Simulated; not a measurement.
# NiPt3: further runs on a relaxed guess, part 3 of 3

This session takes a relaxed cell of NiPt3 and sets out to see how the gap depends on the functional.

DFT PBE, scalar-relativistic, plane waves, PAW. The steps go on from the part before.

**6. Changing settings: mp_grid.grid [20, 20, 8], xc pbesol, mixing.algorithm msr1, mixing.beta 0.5, mixing.ndim 16**

input.yaml

```yaml
crystal:
  lattice:
    - [2.7666663546, 0.0, 0.0]
    - [0.0, 2.7666663546, 0.0]
    - [0.0, 0.0, 7.5994041472]
  atoms:
    - { symbol: Ni, position: [0.0, 0.0, 0.0], spin: 0.96 }
    - { symbol: Pt, position: [0.5, 0.5, 0.2295475364], spin: 0.38 }
    - { symbol: Pt, position: [0.0, 0.0, 0.5], spin: 0.24 }
    - { symbol: Pt, position: [0.5, 0.5, 0.7704524636], spin: 0.38 }
basis:
  ecutwfc: 420
kpoints:
  mp_grid: { grid: [20, 20, 8] }
hamiltonian:
  xc: pbesol
scf:
  occupations: { method: gaussian, width: 0.1 }
  mixing: { algorithm: msr1, beta: 0.5, ndim: 16 }
output:
  forces: true
  eigenvalues: true
  stress: true
magnetization:
  spin_polarized: true
```

Launch:

```sh
$ dft run input.yaml --threads 1 --pin off --max-ram 2560MiB --backend cpu --events-out ev --progress --plain --runs-dir out
```

What it wrote:

```text
Warning: RAYON_NUM_THREADS=1 ignored (pool sized by the plan → 1); use --threads N
Engine: dft, x86_64-unknown-linux-gnu
Pseudopotentials: kind: paw
Pseudopotential: Ni, paw, valence charge 18, recommended cutoff 420 eV (normal), Ni.paw
Pseudopotential: Pt, paw, valence charge 18, recommended cutoff 420 eV (normal), Pt.paw
Functional definition: PBEsol
  exchange = pbesol_x
  correlation = pbesol_c
Crystal: 4 atoms, lattice volume = 58.169 Å³
Basis set: ecut = 420 eV, 1173 PW (Γ), exchange–correlation on 40×40×108 points (8 copies of the dense FFT grid, shifted against one another)
Bands: 45, of which v1, the nominal top of the filled ones, is band 36 counted from 1 (35 counted from 0)
Symmetry: 16 space group operations
Space group: P4/mmm (ITA 123), of the structure as read, at distance tolerance 3.9e-5 Å
Magnetic group: BNS 123.339 (UNI 999), of the structure as read, at distance tolerance 3.9e-5 Å
k-points: 330 of 3200
Non-local potential: Ni, projectors of the file, l = 0: 3, l = 1: 2, l = 2: 3, l = 3: 1
Non-local potential: Pt, projectors of the file, l = 0: 3, l = 1: 2, l = 2: 2, l = 3: 1
PAW form: soft (Blöchl's): semilocal exchange-correlation on the pseudo side does not see the compensation charge
PAW frozen core: Ni, regenerated for the run's functional, and the local potential with it (the file was generated under x = pbe(κ = 0.804, μ = 0.2195149727645171), c = pbe(β = 0.06672455060314922))
PAW frozen core: Pt, regenerated for the run's functional, and the local potential with it (the file was generated under x = pbe(κ = 0.804, μ = 0.2195149727645171), c = pbe(β = 0.06672455060314922))
PAW one-centre angular grid: Ni, 590 points (default); XC on 64 Gauss nodes
PAW one-centre angular grid: Pt, 590 points (default); XC on 64 Gauss nodes
Initial density: superposition of atomic densities (chi_scale 0.1, normalization cell)
Starting moments: Σ|m| = 1.96 μB on 4 of 4 sites
Initial wavefunctions: pseudopotential atomic-orbital guess
Functional: x = pbesol(κ = 0.804, μ = 0.12345679012345678), c = pbesol(β = 0.046)
SCF iter   1: F=—  HF=-42955.770737 eV  |F-HF|=—  |Δ(HF+E_count)|=         —  Δρ=6.13e-2 (↑3.87e-2 ↓6.13e-2)  dr2=3.60e0  dr2_m=5.39e-1  M=2.034 μB ∫|m|=2.073 μB  β_m=0.50  ethr=3.10e-3  ⟨swp⟩=5.7  Hψ=97264  notcnv=0  defer=442
Mixer restart at iter 1: flushing history
preconditioner: auto → Kerker (q_TF=auto, 2.827 Å⁻¹)  [metal: Δε(μ)=0.000 eV  Ē_g=9.549 eV  σ=0.100 eV  W_gap=0.00  n_scr=26 (ndim 16)  ℏωp=30.8 eV  f_vac=0.000  D(μ)=5.80/eV (n_scr^D=74)]
spin=Collinear: Kerker preconditioning applied to the charge; magnetization (m = ρ↑ − ρ↓) channel mixes plain (no charge-response kernel on spin).
SCF iter   2: F=—  HF=-42955.514843 eV  |F-HF|=—  |Δ(HF+E_count)|=   2.56e-1  Δρ=3.72e-2 (↑2.89e-2 ↓3.72e-2)  dr2=3.40e0  dr2_m=2.56e-2  M=1.704 μB ∫|m|=1.765 μB  β_m=0.56  ethr=3.10e-3  ⟨swp⟩=2.0  Hψ=50546  notcnv=0  defer=1675
SCF iter   3: F=—  HF=-42956.438836 eV  |F-HF|=—  |Δ(HF+E_count)|=   9.24e-1  Δρ=1.91e-2 (↑1.52e-2 ↓1.91e-2)  dr2=1.37e0  dr2_m=4.66e-2  M=1.614 μB ∫|m|=1.695 μB  β_m=0.71  ethr=3.10e-3  ⟨swp⟩=2.6  Hψ=53184  notcnv=0  defer=1675
SCF iter   4: F=—  HF=-42956.760532 eV  |F-HF|=—  |Δ(HF+E_count)|=   3.22e-1  Δρ=4.48e-2 (↑1.18e-2 ↓4.48e-2)  dr2=2.66e0  dr2_m=1.60e-1  M=1.344 μB ∫|m|=1.433 μB  β_m=0.50  ethr=1.91e-3  ⟨swp⟩=2.1  Hψ=48233  notcnv=0  defer=1703
SCF iter   5: F=—  HF=-42956.583299 eV  |F-HF|=—  |Δ(HF+E_count)|=   1.77e-1  Δρ=7.36e-3 (↑7.36e-3 ↓5.68e-3)  dr2=2.31e-1  dr2_m=1.43e-3  M=1.355 μB ∫|m|=1.440 μB  β_m=0.78  ethr=1.91e-3  ⟨swp⟩=2.8  Hψ=50510  notcnv=0  defer=1703
SCF iter   6: F=—  HF=-42956.527979 eV  |F-HF|=—  |Δ(HF+E_count)|=   5.53e-2  Δρ=1.23e-2 (↑3.96e-3 ↓1.23e-2)  dr2=3.94e-2  dr2_m=3.27e-2  M=1.435 μB ∫|m|=1.519 μB  β_m=0.89  ethr=3.21e-4  ⟨swp⟩=2.1  Hψ=42720  notcnv=0  defer=1695
SCF iter   7: F=—  HF=-42956.556570 eV  |F-HF|=—  |Δ(HF+E_count)|=   2.86e-2  Δρ=3.52e-3 (↑3.52e-3 ↓1.35e-3)  dr2=3.98e-3  dr2_m=2.83e-3  M=1.527 μB ∫|m|=1.621 μB  β_m=0.94  ethr=5.47e-5  ⟨swp⟩=2.0  Hψ=50208  notcnv=0  defer=1695
SCF iter   8: F=—  HF=-42956.556694 eV  |F-HF|=—  |Δ(HF+E_count)|=   1.25e-4  Δρ=1.41e-3 (↑1.41e-3 ↓1.30e-3)  dr2=1.02e-4  dr2_m=9.11e-4  M=1.566 μB ∫|m|=1.665 μB  β_m=0.95  ethr=5.53e-6  ⟨swp⟩=1.3  Hψ=36890  notcnv=0  defer=1683
SCF iter   9: F=—  HF=-42956.556988 eV  |F-HF|=—  |Δ(HF+E_count)|=   2.94e-4  Δρ=4.63e-4 (↑1.92e-4 ↓4.63e-4)  dr2=3.96e-5  dr2_m=4.82e-5  M=1.583 μB ∫|m|=1.684 μB  β_m=0.97  ethr=1.42e-7  ⟨swp⟩=2.0  Hψ=49005  notcnv=0  defer=1683
SCF iter  10: F=—  HF=-42956.557014 eV  |F-HF|=—  |Δ(HF+E_count)|=   2.58e-5  Δρ=1.47e-4 (↑1.38e-4 ↓1.47e-4)  dr2=1.90e-5  dr2_m=6.05e-6  M=1.584 μB ∫|m|=1.686 μB  β_m=0.99  ethr=5.50e-8  ⟨swp⟩=2.0  Hψ=44524  notcnv=0  defer=1683
SCF iter  11: F=—  HF=-42956.557012 eV  |F-HF|=—  |Δ(HF+E_count)|=   1.95e-6  Δρ=4.93e-5 (↑1.98e-5 ↓4.93e-5)  dr2=2.01e-6  dr2_m=2.31e-7  M=1.585 μB ∫|m|=1.687 μB  β_m=0.99  ethr=2.64e-8  ⟨swp⟩=2.0  Hψ=40824  notcnv=0  defer=1683
SCF iter  12: F=—  HF=-42956.557013 eV  |F-HF|=—  |Δ(HF+E_count)|=   9.01e-7  Δρ=1.40e-5 (↑1.11e-5 ↓1.40e-5)  dr2=4.74e-7  dr2_m=3.28e-8  M=1.585 μB ∫|m|=1.686 μB  β_m=1.00  ethr=2.79e-9  ⟨swp⟩=2.0  Hψ=45529  notcnv=0  defer=1683
SCF iter  13: F=—  HF=-42956.557013 eV  |F-HF|=—  |Δ(HF+E_count)|=   1.30e-7  Δρ=6.04e-6 (↑3.41e-6 ↓6.04e-6)  dr2=4.80e-8  dr2_m=1.29e-9  M=1.585 μB ∫|m|=1.686 μB  β_m=0.95  ethr=6.58e-10  ⟨swp⟩=2.0  Hψ=40757  notcnv=0  defer=1683
SCF iter  14: F=-42956.557013 eV  HF=-42956.557013 eV  |F-HF|=2.41e-8  |Δ(HF+E_count)|=  3.71e-10  Δρ=4.14e-6 (↑1.51e-6 ↓4.14e-6)  dr2=2.60e-8  dr2_m=1.02e-9  M=1.585 μB ∫|m|=1.686 μB  ethr=6.66e-11  ⟨swp⟩=8.0  Hψ=115673  notcnv=0
SCF 1 converged in 14 iterations: F = -42956.557013 eV  dr2 = 2.60e-8
SCF converged after 14 iterations
Magnetization: 1.5847 μB (36.7923 up, 35.2077 down)
Absolute magnetization: 1.6869 μB (∫|ρ↑−ρ↓|, with the PAW one-centre terms)
Spin contamination: 0.0318 ħ² per cell (⟨S²⟩ above its minimum at these occupations)
Per-site moments (μB) at R_I (Å): [(0.8201226076492243, 1.0812094930828386), (0.3056133792927459, 1.0812094930828386), (0.18504466918048468, 1.1412498712725), (0.30561337929274596, 1.0812094930828389)]
Free energy (F): -42956.557013 eV
Harris-Foulkes:  -42956.557013 eV  (|F-HF|=2.41e-8)
Internal energy: -42956.528140 eV  (E = F + TS)
E sigma→0 (E₀):  -42956.542577 eV
Entropy (-TS):   -0.028873 eV (-7.218 meV/atom)
Fermi energy:    21.155217 eV
--- Per-component energies (eV) ---
  E_band       = -724.289155
  E_kinetic    = 2191.438818
  E_local      = -8304.009964  (includes V_loc(G=0)·N_el)
  E_nonlocal   = 1247.037326
  E_hartree    = 3276.708498
  E_xc         = -863.748490
  E_vxc        = -1014.231838  (∫ρ·V_xc dr)
  E_paw        = -29544.691813  (= ΣΔE_a)
  E_vpaw       = -1397.933635  (= ΣTr[D̂ρ^β])
  E_aug_tail   = 0.001041  (compensation charges beyond the density's cutoff)
  E_ewald      = -10960.321789
  E_core_change = 1.058232  (= ΣΔE_core)
  E_smearing   = -0.028873  (= −TS)
  E_closure    = 0.000000  (closes the sum)
  Σ components = -42956.557013   (vs F -42956.557013, Δ=0.00e0)
--- Forces (eV/Å), atoms counted from 1 ---
  atom   1  Ni    -0.00000000    -0.00000000     0.00000000
  atom   2  Pt    -0.00000000     0.00000000     0.03214261
  atom   3  Pt     0.00000000     0.00000000     0.00000000
  atom   4  Pt     0.00000000     0.00000000    -0.03214261
  max |Σ_I F_I| component: 6.94e-18 eV/Å
--- Stress (GPa, compression-positive) ---
      -10.392660      -0.000000       0.000000
       -0.000000     -10.392660       0.000000
        0.000000       0.000000      -9.665634
  P = ⅓ Tr σ = -10.1503 GPa (-101.503 kbar)
--- Band table (eV; the first three rows and the last of 660) ---
  k-point 0 ↑: bands = ["-82.1616", "-77.3502", "-77.3493", "-77.2026", "-42.7823", "-42.6296", "-42.6296", "-31.5919", "-31.5197", "-31.4452", "-31.4452", "-31.4330", "-31.4330", "-31.3038", "-31.2626", "-31.2626", "11.4184", "13.7765", "14.2045", "15.0032", "15.4572", "15.8233", "16.5369", "17.8522", "17.8522", "18.5104", "18.5695", "18.8560", "19.0798", "19.0798", "19.2071", "19.2071", "19.3934", "19.9722", "20.2639", "20.3745", "21.0499", "21.2646", "21.2646", "23.6971", "30.3779", "32.5089", "32.5089", "36.8176", "37.3189"]
  k-point 1 ↑: bands = ["-82.1616", "-77.3502", "-77.3493", "-77.2026", "-42.7823", "-42.6296", "-42.6296", "-31.5930", "-31.5182", "-31.4452", "-31.4452", "-31.4330", "-31.4330", "-31.3042", "-31.2626", "-31.2626", "11.4690", "13.5416", "14.3091", "15.0172", "15.5055", "15.7780", "16.5753", "17.8712", "17.8712", "18.5866", "18.6631", "18.8484", "18.8497", "18.8497", "19.3983", "19.4649", "19.4649", "19.9627", "20.1956", "20.4502", "21.0375", "21.2094", "21.2094", "23.4047", "30.7421", "32.6223", "32.6223", "36.6111", "36.8927"]
  k-point 2 ↑: bands = ["-82.1616", "-77.3502", "-77.3494", "-77.2026", "-42.7823", "-42.6296", "-42.6296", "-31.5955", "-31.5147", "-31.4452", "-31.4452", "-31.4330", "-31.4330", "-31.3051", "-31.2626", "-31.2626", "11.6179", "13.1168", "14.4196", "15.0558", "15.5874", "15.6757", "16.6565", "17.9273", "17.9273", "18.6015", "18.6015", "18.6810", "18.8297", "19.0407", "19.4108", "19.7935", "19.7935", "19.9501", "20.1080", "20.5600", "21.0028", "21.0528", "21.0528", "22.6861", "31.6731", "32.9530", "32.9530", "35.9365", "35.9365"]
  k-point 329 ↓: bands = ["-81.1566", "-77.1481", "-77.1480", "-77.0737", "-41.7577", "-41.7091", "-41.7091", "-31.4946", "-31.4946", "-31.4518", "-31.4518", "-31.3365", "-31.3365", "-31.2463", "-31.2394", "-31.2040", "14.9448", "15.1164", "15.1710", "15.4500", "15.4500", "16.6088", "16.6088", "16.9901", "18.9273", "18.9273", "20.1004", "20.1004", "20.3593", "20.7266", "20.7746", "20.8270", "21.0416", "21.9273", "21.9323", "21.9757", "25.6608", "25.6608", "25.7301", "25.7301", "28.5643", "29.0656", "29.0966", "29.8818", "30.6520"]
```

Run time: 61 s. Hardware: 1 thread of AMD EPYC 9R45 (Zen 5), shared host; peak memory 1.3 GiB.

| run | ending | energy change | pressure (GPa) | gap (eV) | abs. moment (μB) | force (eV/Å) | cycles | time |
| --- | --- | --- | --- | --- | --- | --- | --- | --- |
| step 5 | converged | - | -16.0 | 0.00 | 1.43 | 0.02 | 15 | 89 s |
| variant | converged | not comparable | -10.2 | 0.00 | 1.69 | 0.03 | 14 | 61 s |

A change of functional puts the total energy on another scale; the pressure goes from -16.0 to -10.2 GPa and the absolute moment goes from 1.43 to 1.69 μB. The k-point mesh changed too.

**7. The levels side by side**

| level | gap (eV) | pressure (GPa) | largest moment (μB) | CPU time | against the first |
| --- | --- | --- | --- | --- | --- |
| PBE | 0.00 | 0.0 | 0.87 | 60 s | × 1 |
| r2SCAN | 0.00 | -5.1 | 1.13 | 3.1 min | × 3.1 |
| LDA | 0.00 | -16.0 | 0.70 | 89 s | × 1.5 |

All at the geometry relaxed with the first.

**8. Outcome**

What follows sums up all 3 parts.

| quantity | value |
| --- | --- |
| gap (r2SCAN) | none (metal) |
| states at the Fermi level (r2SCAN) | 2.91 per eV per cell |
| Bader charges (r2SCAN) | Ni +0.50, Pt -0.23 to -0.04 e |
| gap (LDA) | none (metal) |
| states at the Fermi level (LDA) | 6.86 per eV per cell |
| Bader charges (LDA) | Ni +0.35, Pt -0.17 to -0.02 e |

**Reading.** All levels find a metal. At this fixed cell LDA gives -16.0 GPa, so it would relax to a smaller volume. r2SCAN cost 3.1 times the CPU time of PBE on a shared host. The magnetic state reached may not be the lowest one. Spin-orbit coupling is left out, which matters for the bands of Pt. Other magnetic orders were not searched.
